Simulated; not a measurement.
# CH₂OSSi with the probe Br-: a probe moved round a molecule

How does the energy of CH₂OSSi (SMILES O=C1[SiH2]S1) with the probe Br- change over two coordinates at once? A grid of runs gives the map.

Program: an electronic-structure code. Level of theory: RKS BHLYP-D4/def2-SVPD. These are calculated values, not measurements.

## Step 1: Where the work starts

6 atoms, charge 0, spin multiplicity 1.

Atoms are counted from 1 here; the program's logs count them from 0.

Bond lengths: O1–C2 1.197 Å, C2–Si3 1.866 Å, C2–S4 1.874 Å, Si3–S4 2.175 Å, Si3–H5 1.497 Å, Si3–H6 1.497 Å. Angles: O1–C2–Si3 156.2°, O1–C2–S4 132.7°, Si3–C2–S4 71.1°, C2–Si3–S4 54.6°, C2–Si3–H5 120.4°, C2–Si3–H6 120.4°, S4–Si3–H5 117.5°, S4–Si3–H6 117.5°, H5–Si3–H6 113.8°, C2–S4–Si3 54.3°.

Coordinates:

```xyz
6
CH2OSSi
O    -0.6475   -2.1178    0.5345
C    -0.4597   -0.9971    0.1567
Si    0.4539    0.6223    0.0041
S    -1.4435    0.1520   -0.9491
H     1.6610    0.7302   -0.8751
H     0.4358    1.6104    1.1289
```

This geometry comes from a loose relaxation at PBE in a small basis, which is not shown.

## Step 2: Geometry optimisation

The input, input.yaml:

```yaml
crystal:
  periodic: [false, false, false]
  atoms:
    - { symbol: O, position_ang: [-0.647491, -2.117781, 0.534497] }
    - { symbol: C, position_ang: [-0.459731, -0.997101, 0.156733] }
    - { symbol: Si, position_ang: [0.453935, 0.62232, 0.00411] }
    - { symbol: S, position_ang: [-1.443475, 0.152011, -0.949112] }
    - { symbol: H, position_ang: [1.661011, 0.730187, -0.875131] }
    - { symbol: H, position_ang: [0.435751, 1.610374, 1.128904] }
basis:
  gaussian: { orbitals: def2-SVPD }
hamiltonian:
  xc: { name: BHLYP }
  dispersion: d4
output:
  forces: true
relax:
  f_tol: 0.003
  max_steps: 120
```

Launch:

```bash
$ dft run input.yaml --threads 1 --pin off --max-ram 2560MiB --backend cpu --events-out ev --progress --plain --runs-dir out
```

The program printed, shortened:

```text
Warning: RAYON_NUM_THREADS=1 ignored (pool sized by the plan → 1); use --threads N
[...]
Functional definition: BHLYP
[...]
1118 factors; integrals over basis functions are off by at most 3.0e-4 eV
[...]
mean field -21818.99205429 eV, -801.8331685513 hartree, gradient 2.9e-5 eV, S^2 0.000000; 0 other end points of the search recorded, 0 dependent functions left out
[...]
reference -21818.99223049 eV, -801.8331750265 hartree; 23, 23 occupied and 87, 87 virtual orbitals, 1118 factors
relax step   1: F+E_penalty+E_count = -21819.19031763 eV  Δ(F+E_penalty+E_count) = +0.000e0 eV  max|allowed force component| = 2.170e0 eV/Å  Δτ_max = 0.0000 Å  (30 SCF iters, accepted)
[...]
relax step   6: F+E_penalty+E_count = -21819.24964054 eV  Δ(F+E_penalty+E_count) = +2.461e-5 eV  max|allowed force component| = 2.545e-2 eV/Å  Δτ_max = 0.0033 Å  (36 SCF iters, rejected (line search))
[...]
relax step   7: F+E_penalty+E_count = -21819.24968635 eV  Δ(F+E_penalty+E_count) = -2.120e-5 eV  max|allowed force component| = 1.611e-3 eV/Å  Δτ_max = 0.0015 Å  (28 SCF iters, accepted)
1118 factors; integrals over basis functions are off by at most 2.7e-4 eV
[...]
mean field -21819.05037102 eV, -801.8353116516 hartree, gradient 1.8e-5 eV, S^2 0.000000; 1 other end points of the search recorded, 0 dependent functions left out
[...]
reference -21819.05054672 eV, -801.8353181082 hartree; 23, 23 occupied and 87, 87 virtual orbitals, 1118 factors
Total energy: -21819.24986204 eV, -801.8426428114 hartree
Atom 0 at    -0.638483    -2.083928     0.525005 Å, force    -0.000100     0.000075     0.000001 eV/Å
Atom 1 at    -0.454053    -0.984399     0.154823 Å, force    -0.000325    -0.001236     0.000109 eV/Å
Atom 2 at     0.443352     0.625355    -0.003640 Å, force     0.001205     0.001611     0.000075 eV/Å
Atom 3 at    -1.426503     0.142268    -0.934574 Å, force    -0.000058     0.000122    -0.000002 eV/Å
Atom 4 at     1.639529     0.718059    -0.855044 Å, force    -0.000457    -0.000234     0.000111 eV/Å
Atom 5 at     0.436158     1.582655     1.113430 Å, force    -0.000266    -0.000337    -0.000294 eV/Å
Dipole moment:     0.422379     0.597855    -0.004382 e Å
```

Run time: 39 s. Hardware: 1 thread of Arm Neoverse V2, shared host; peak memory 0.23 GiB.

The steps of the relaxation:

| step | energy from step 1 (eV) | largest force component (eV/Å) |
| --- | --- | --- |
| 1 | 0.0000 | 2.1697 |
| 2 | -0.0566 | 0.1992 |
| 3 | -0.0591 | 0.1376 |
| 4 | -0.0593 | 0.0497 |
| 5 | -0.0593 | 0.0144 |
| 6 | -0.0593 | 0.0254 |
| 7 | -0.0594 | 0.0016 |

Close pairs (by a distance rule), those that changed most:

```csv
bond,before (Å),after (Å),change (Å)
Si3–S4,2.175,2.144,-0.031
C2–S4,1.874,1.844,-0.029
Si3–H6,1.497,1.471,-0.026
Si3–H5,1.497,1.471,-0.026
O1–C2,1.197,1.175,-0.023
C2–Si3,1.866,1.850,-0.016
```

## Step 3: The part Br− alone, at the geometry typed

The input, input.yaml:

```yaml
crystal:
  periodic: [false, false, false]
  atoms:
    - { symbol: Br, position_ang: [0.0, 0.0, 0.0] }
total_charge: -1
basis:
  gaussian: { orbitals: def2-SVPD }
hamiltonian:
  xc: { name: BHLYP }
```

Launch:

```bash
$ dft run input.yaml --threads 1 --pin off --max-ram 2560MiB --backend cpu --events-out ev --progress --plain --runs-dir out
```

The program printed:

```text
Warning: RAYON_NUM_THREADS=1 ignored (pool sized by the plan → 1); use --threads N
Engine: dft, aarch64-unknown-linux-gnu
Functional definition: BHLYP
  parameter a = 0.5
  exchange = (1 - a)*b88_x + a*exact_x
  correlation = lyp_c
276 factors; integrals over basis functions are off by at most 5.7e-5 eV
mean field evaluation 1: about -70039.1874 eV, gradient 2.2e1 eV
mean field evaluation 2: about -70039.4697 eV, gradient 2.0e1 eV
mean field evaluation 4: about -70040.0180 eV, gradient 3.2e-2 eV
mean field evaluation 8: about -70040.0214 eV, gradient 4.7e-4 eV
mean field -70040.02140241 eV, -2573.9233117068 hartree, gradient 1.8e-5 eV, S^2 0.000000; 0 other end points of the search recorded, 0 dependent functions left out
reference -70040.02149269 eV, -2573.9233150246 hartree; 18, 18 occupied and 23, 23 virtual orbitals, 276 factors
Total energy: -70040.02149269 eV, -2573.9233150246 hartree
```

Wall time 0.37 s (1 thread of Arm Neoverse V2, shared host); peak memory 0.069 GiB.

## Step 4: The grid

The probe is moved over a plane parallel to the molecule's main plane, 4.33 Å above it (x and y are the axes of that plane, centred on the molecule).

First coordinate, x of the probe's Br atom: 13 values from −3.30 Å. Second coordinate, y of the probe's Br atom: 11 values from −2.75 Å.

Nothing else is relaxed (molecule and probe rigid). Energies count from molecule and probe far apart, each relaxed in its own basis (no counterpoise correction). Points are written as (first, second).

The probe Br- moves over a plane: parallel to the molecule's main plane, 4.33 Å above it. The molecule is turned into the frame of its main axes, as the inputs below show.

Below, 3 of the grid's runs; all are launched alike.

## Step 5: Grid point (3.30 Å, 2.20 Å)

The input, input.yaml:

```yaml
crystal:
  periodic: [false, false, false]
  atoms:
    - { symbol: O, position_ang: [1.623297, 0.056247, -7.0e-06] }
    - { symbol: C, position_ang: [0.450801, 0.128819, 1.2e-05] }
    - { symbol: Si, position_ang: [-1.198068, 0.967262, -3.0e-06] }
    - { symbol: S, position_ang: [-0.876031, -1.152328, -2.0e-06] }
    - { symbol: H, position_ang: [-1.703258, 1.592934, -1.231928] }
    - { symbol: H, position_ang: [-1.703229, 1.592972, 1.231914] }
    - { symbol: Br, position_ang: [3.3, 2.2, 4.33] }
total_charge: -1
basis:
  gaussian: { orbitals: def2-SVPD }
hamiltonian:
  xc: { name: BHLYP }
  dispersion: d4
output:
  forces: true
```

Launch:

```bash
$ dft run input.yaml --threads 1 --pin off --max-ram 2560MiB --backend cpu --events-out ev --progress --plain --runs-dir out
```

The program printed, shortened:

```text
Warning: RAYON_NUM_THREADS=1 ignored (pool sized by the plan → 1); use --threads N
[...]
Functional definition: BHLYP
[...]
1451 factors; integrals over basis functions are off by at most 9.7e-4 eV
[...]
mean field -91859.02986054 eV, -3375.7570830880 hartree, gradient 2.5e-5 eV, S^2 0.000000; 0 other end points of the search recorded, 0 dependent functions left out
[...]
reference -91859.03006660 eV, -3375.7570906606 hartree; 41, 41 occupied and 110, 110 virtual orbitals, 1451 factors
Total energy: -91859.25078116 eV, -3375.7652017712 hartree
Atom 0 at     1.623297     0.056247    -0.000007 Å, force    -0.452169    -0.043664    -0.124663 eV/Å
Atom 1 at     0.450801     0.128819     0.000012 Å, force     0.577453     0.208666     0.037340 eV/Å
Atom 2 at    -1.198068     0.967262    -0.000003 Å, force     0.194210     0.033643     0.195297 eV/Å
Atom 3 at    -0.876031    -1.152328    -0.000002 Å, force    -0.210520    -0.212143    -0.028155 eV/Å
Atom 4 at    -1.703258     1.592934    -1.231928 Å, force    -0.028081     0.000094    -0.045960 eV/Å
Atom 5 at    -1.703229     1.592972     1.231914 Å, force    -0.031736    -0.012622    -0.042164 eV/Å
Atom 6 at     3.300000     2.200000     4.330000 Å, force    -0.049157     0.026027     0.008306 eV/Å
Dipole moment:    -2.542609    -0.775149    -2.356602 e Å
```

Run time: 11 s. Hardware: 1 thread of Arm Neoverse V2, shared host; peak memory 0.38 GiB.

On the map this point reads 2.0 kJ/mol.

## Step 6: The run at (−2.20 Å, 1.65 Å)

Edit input.yaml of step 5 so:

```diff
@@ -9,3 +9,3 @@
     - { symbol: H, position_ang: [-1.703229, 1.592972, 1.231914] }
-    - { symbol: Br, position_ang: [3.3, 2.2, 4.33] }
+    - { symbol: Br, position_ang: [-2.2, 1.65, 4.33] }
 total_charge: -1
```

Launch:

```bash
$ dft run input.yaml --threads 1 --pin off --max-ram 2560MiB --backend cpu --events-out ev --progress --plain --runs-dir out
```

The program printed, shortened:

```text
Warning: RAYON_NUM_THREADS=1 ignored (pool sized by the plan → 1); use --threads N
[...]
Functional definition: BHLYP
[...]
1451 factors; integrals over basis functions are off by at most 9.7e-4 eV
[...]
mean field -91859.39885932 eV, -3375.7706435433 hartree, gradient 3.3e-5 eV, S^2 0.000000; 0 other end points of the search recorded, 0 dependent functions left out
[...]
reference -91859.39905077 eV, -3375.7706505787 hartree; 41, 41 occupied and 110, 110 virtual orbitals, 1451 factors
Total energy: -91859.64712668 eV, -3375.7797672004 hartree
Atom 0 at     1.623297     0.056247    -0.000007 Å, force     0.364915    -0.085756    -0.024425 eV/Å
Atom 1 at     0.450801     0.128819     0.000012 Å, force    -0.353973     0.058208    -0.120667 eV/Å
Atom 2 at    -1.198068     0.967262    -0.000003 Å, force    -0.183565     0.274820     0.578519 eV/Å
Atom 3 at    -0.876031    -1.152328    -0.000002 Å, force     0.085106    -0.161555    -0.086968 eV/Å
Atom 4 at    -1.703258     1.592934    -1.231928 Å, force     0.066095    -0.059992    -0.214829 eV/Å
Atom 5 at    -1.703229     1.592972     1.231914 Å, force     0.011561    -0.037890     0.062358 eV/Å
Atom 6 at    -2.200000     1.650000     4.330000 Å, force     0.009861     0.012166    -0.193988 eV/Å
Dipole moment:     0.282534    -0.386940    -2.096171 e Å
```

Run time: 12 s. Hardware: 1 thread of Arm Neoverse V2, shared host; peak memory 0.39 GiB.

On the map this point reads −36.3 kJ/mol.

## Step 7: The run at (3.30 Å, 0.00 Å)

Edit input.yaml of step 6 so:

```diff
@@ -9,3 +9,3 @@
     - { symbol: H, position_ang: [-1.703229, 1.592972, 1.231914] }
-    - { symbol: Br, position_ang: [-2.2, 1.65, 4.33] }
+    - { symbol: Br, position_ang: [3.3, 0.0, 4.33] }
 total_charge: -1
```

Launch:

```bash
$ dft run input.yaml --threads 1 --pin off --max-ram 2560MiB --backend cpu --events-out ev --progress --plain --runs-dir out
```

The program printed, shortened:

```text
Warning: RAYON_NUM_THREADS=1 ignored (pool sized by the plan → 1); use --threads N
[...]
Functional definition: BHLYP
[...]
1451 factors; integrals over basis functions are off by at most 9.7e-4 eV
[...]
mean field -91858.96528469 eV, -3375.7547099693 hartree, gradient 1.8e-5 eV, S^2 0.000000; 0 other end points of the search recorded, 0 dependent functions left out
[...]
reference -91858.96548420 eV, -3375.7547173013 hartree; 41, 41 occupied and 110, 110 virtual orbitals, 1451 factors
Total energy: -91859.19169845 eV, -3375.7630305214 hartree
Atom 0 at     1.623297     0.056247    -0.000007 Å, force    -0.526545     0.033140    -0.164992 eV/Å
Atom 1 at     0.450801     0.128819     0.000012 Å, force     0.665087     0.117858     0.077413 eV/Å
Atom 2 at    -1.198068     0.967262    -0.000003 Å, force     0.189617    -0.110191     0.172875 eV/Å
Atom 3 at    -0.876031    -1.152328    -0.000002 Å, force    -0.200271    -0.110340    -0.033512 eV/Å
Atom 4 at    -1.703258     1.592934    -1.231928 Å, force    -0.041061     0.031216    -0.043026 eV/Å
Atom 5 at    -1.703229     1.592972     1.231914 Å, force    -0.044649     0.015027    -0.035831 eV/Å
Atom 6 at     3.300000     0.000000     4.330000 Å, force    -0.042177     0.023290     0.027074 eV/Å
Dipole moment:    -2.515048     0.399527    -2.347636 e Å
```

It took 11 s on 1 thread of Arm Neoverse V2, shared host; peak memory 0.38 GiB.

On the map this point reads 7.7 kJ/mol.

## Step 8: The map

143 points were computed. Energies in kJ/mol, from molecule and probe far apart, each relaxed in its own basis (no counterpoise correction):

```
y of the probe's Br atom (Å) ↓, x of the probe's Br atom (Å) →  −3.30  −2.75  −2.20  −1.65  −1.10  −0.55   0.00   0.55   1.10   1.65  2.20  2.75  3.30
                                                          2.75  −30.8  −33.1  −34.4  −34.2  −32.5  −29.6  −25.5  −20.6  −15.4  −10.4  −5.9  −2.2   0.7
                                                          2.20  −32.2  −34.8  −36.1  −35.9  −34.2  −31.1  −26.7  −21.4  −15.6  −10.1  −5.1  −1.1   2.0
                                                          1.65  −32.4  −35.0  −36.3  −36.0  −34.4  −31.3  −26.9  −21.4  −15.2   −9.2  −4.0   0.2   3.4
                                                          1.10  −31.4  −33.7  −34.9  −34.6  −33.1  −30.2  −25.9  −20.3  −14.0   −7.9  −2.5   1.7   4.9
                                                          0.55  −29.1  −31.2  −32.1  −31.9  −30.4  −27.6  −23.5  −18.1  −12.0   −6.0  −0.8   3.3   6.4
                                                          0.00  −26.0  −27.6  −28.3  −27.9  −26.4  −23.7  −19.8  −14.9   −9.3   −3.8   1.1   4.9   7.7
                                                         −0.55  −22.4  −23.5  −23.8  −23.1  −21.5  −18.9  −15.4  −11.1   −6.2   −1.4   2.9   6.4   8.8
                                                         −1.10  −18.6  −19.2  −19.1  −18.1  −16.5  −14.1  −11.0   −7.3   −3.2    0.9   4.6   7.6   9.6
                                                         −1.65  −15.0  −15.2  −14.7  −13.7  −12.0   −9.8   −7.1   −3.9   −0.5    2.9   6.0   8.4  10.1
                                                         −2.20  −11.8  −11.7  −11.1   −9.9   −8.3   −6.3   −3.9   −1.2    1.6    4.5   7.0   9.0  10.3
                                                         −2.75   −9.0   −8.7   −8.0   −6.9   −5.4   −3.6   −1.5    0.8    3.2    5.5   7.6   9.1  10.2
```

The charge on the probe (e) at each point:

| y of the probe's Br atom (Å) ↓, x of the probe's Br atom (Å) → | −3.30 | −2.75 | −2.20 | −1.65 | −1.10 | −0.55 | 0.00 | 0.55 | 1.10 | 1.65 | 2.20 | 2.75 | 3.30 |
| --- | --- | --- | --- | --- | --- | --- | --- | --- | --- | --- | --- | --- | --- |
| 2.75 | −0.987 | −0.980 | −0.975 | −0.973 | −0.974 | −0.979 | −0.984 | −0.990 | −0.994 | −0.997 | −0.999 | −1.000 | −1.001 |
| 2.20 | −0.982 | −0.974 | −0.968 | −0.965 | −0.967 | −0.973 | −0.980 | −0.987 | −0.992 | −0.996 | −0.999 | −1.000 | −1.001 |
| 1.65 | −0.980 | −0.971 | −0.963 | −0.961 | −0.963 | −0.969 | −0.977 | −0.985 | −0.991 | −0.996 | −0.999 | −1.000 | −1.001 |
| 1.10 | −0.979 | −0.971 | −0.964 | −0.962 | −0.963 | −0.969 | −0.976 | −0.984 | −0.990 | −0.995 | −0.999 | −1.000 | −1.001 |
| 0.55 | −0.982 | −0.975 | −0.969 | −0.967 | −0.968 | −0.972 | −0.978 | −0.984 | −0.991 | −0.995 | −0.999 | −1.000 | −1.001 |
| 0.00 | −0.986 | −0.980 | −0.976 | −0.974 | −0.974 | −0.977 | −0.981 | −0.987 | −0.992 | −0.996 | −0.999 | −1.000 | −1.001 |
| −0.55 | −0.990 | −0.986 | −0.983 | −0.981 | −0.981 | −0.983 | −0.986 | −0.990 | −0.994 | −0.997 | −0.999 | −1.000 | −1.001 |
| −1.10 | −0.993 | −0.991 | −0.988 | −0.987 | −0.987 | −0.988 | −0.990 | −0.993 | −0.996 | −0.998 | −0.999 | −1.000 | −1.001 |
| −1.65 | −0.996 | −0.994 | −0.993 | −0.992 | −0.992 | −0.993 | −0.994 | −0.996 | −0.998 | −0.999 | −1.000 | −1.000 | −1.001 |
| −2.20 | −0.998 | −0.997 | −0.996 | −0.995 | −0.995 | −0.996 | −0.997 | −0.998 | −0.999 | −1.000 | −1.000 | −1.000 | −1.001 |
| −2.75 | −1.000 | −0.999 | −0.999 | −0.998 | −0.998 | −0.998 | −0.999 | −0.999 | −1.000 | −1.000 | −1.000 | −1.000 | −1.001 |

The largest force on an atom (eV/Å) at each point:

```
y of the probe's Br atom (Å) ↓, x of the probe's Br atom (Å) →  −3.30  −2.75  −2.20  −1.65  −1.10  −0.55  0.00  0.55  1.10  1.65  2.20  2.75  3.30
                                                          2.75   0.59   0.63   0.65   0.66   0.66   0.64  0.60  0.55  0.49  0.45  0.51  0.55  0.56
                                                          2.20   0.61   0.64   0.67   0.68   0.68   0.66  0.62  0.57  0.50  0.49  0.56  0.60  0.62
                                                          1.65   0.61   0.64   0.67   0.68   0.68   0.67  0.63  0.57  0.51  0.53  0.60  0.65  0.66
                                                          1.10   0.60   0.64   0.66   0.67   0.67   0.65  0.62  0.56  0.50  0.54  0.63  0.67  0.69
                                                          0.55   0.58   0.62   0.64   0.65   0.65   0.63  0.59  0.54  0.48  0.54  0.63  0.68  0.69
                                                          0.00   0.54   0.58   0.61   0.62   0.61   0.59  0.55  0.51  0.45  0.51  0.61  0.66  0.68
                                                         −0.55   0.58   0.59   0.57   0.57   0.56   0.54  0.51  0.47  0.43  0.47  0.57  0.62  0.64
                                                         −1.10   0.61   0.63   0.62   0.57   0.51   0.50  0.47  0.44  0.40  0.41  0.50  0.56  0.59
                                                         −1.65   0.62   0.64   0.64   0.60   0.52   0.46  0.44  0.41  0.38  0.35  0.43  0.49  0.53
                                                         −2.20   0.62   0.64   0.64   0.60   0.53   0.43  0.41  0.39  0.36  0.33  0.36  0.42  0.46
                                                         −2.75   0.60   0.62   0.61   0.58   0.52   0.43  0.38  0.36  0.34  0.32  0.30  0.35  0.39
```

## Step 9: What came out

| quantity | value |
| --- | --- |
| lowest point | (−2.20 Å, 1.65 Å) [nearest 1 H at 3.14 Å], −36.3 kJ/mol |
| highest computed point | (3.30 Å, −2.20 Å), 46.6 kJ/mol above the lowest |
| charge on the probe (e) | −1.001 at (3.30 Å, −2.75 Å) to −0.961 at (−1.65 Å, 1.65 Å); −0.963 at the lowest point |
| largest force on an atom (eV/Å) | 0.30 at (2.20 Å, −2.75 Å) to 0.69 at (3.30 Å, 0.55 Å); 0.67 at the lowest point |
| time for the whole task | 29 min on 1 thread, shared host |

What this shows: The lowest computed point is at (−2.20 Å, 1.65 Å) [nearest 1 H at 3.14 Å], −36.3 kJ/mol from molecule and probe far apart, each relaxed in its own basis (no counterpoise correction). The grid is coarse, so the lowest point of the scanned range may lie between grid points; coordinates that were held can hide deeper minima. No other kind of well shows on this grid. The highest computed point, (3.30 Å, −2.20 Å), lies 46.6 kJ/mol above the lowest. Near the minimum the well is nearly round, with a curvature of about 0.054 eV/Å². No counterpoise correction was made, so wells between separate parts tend to come out somewhat too deep.
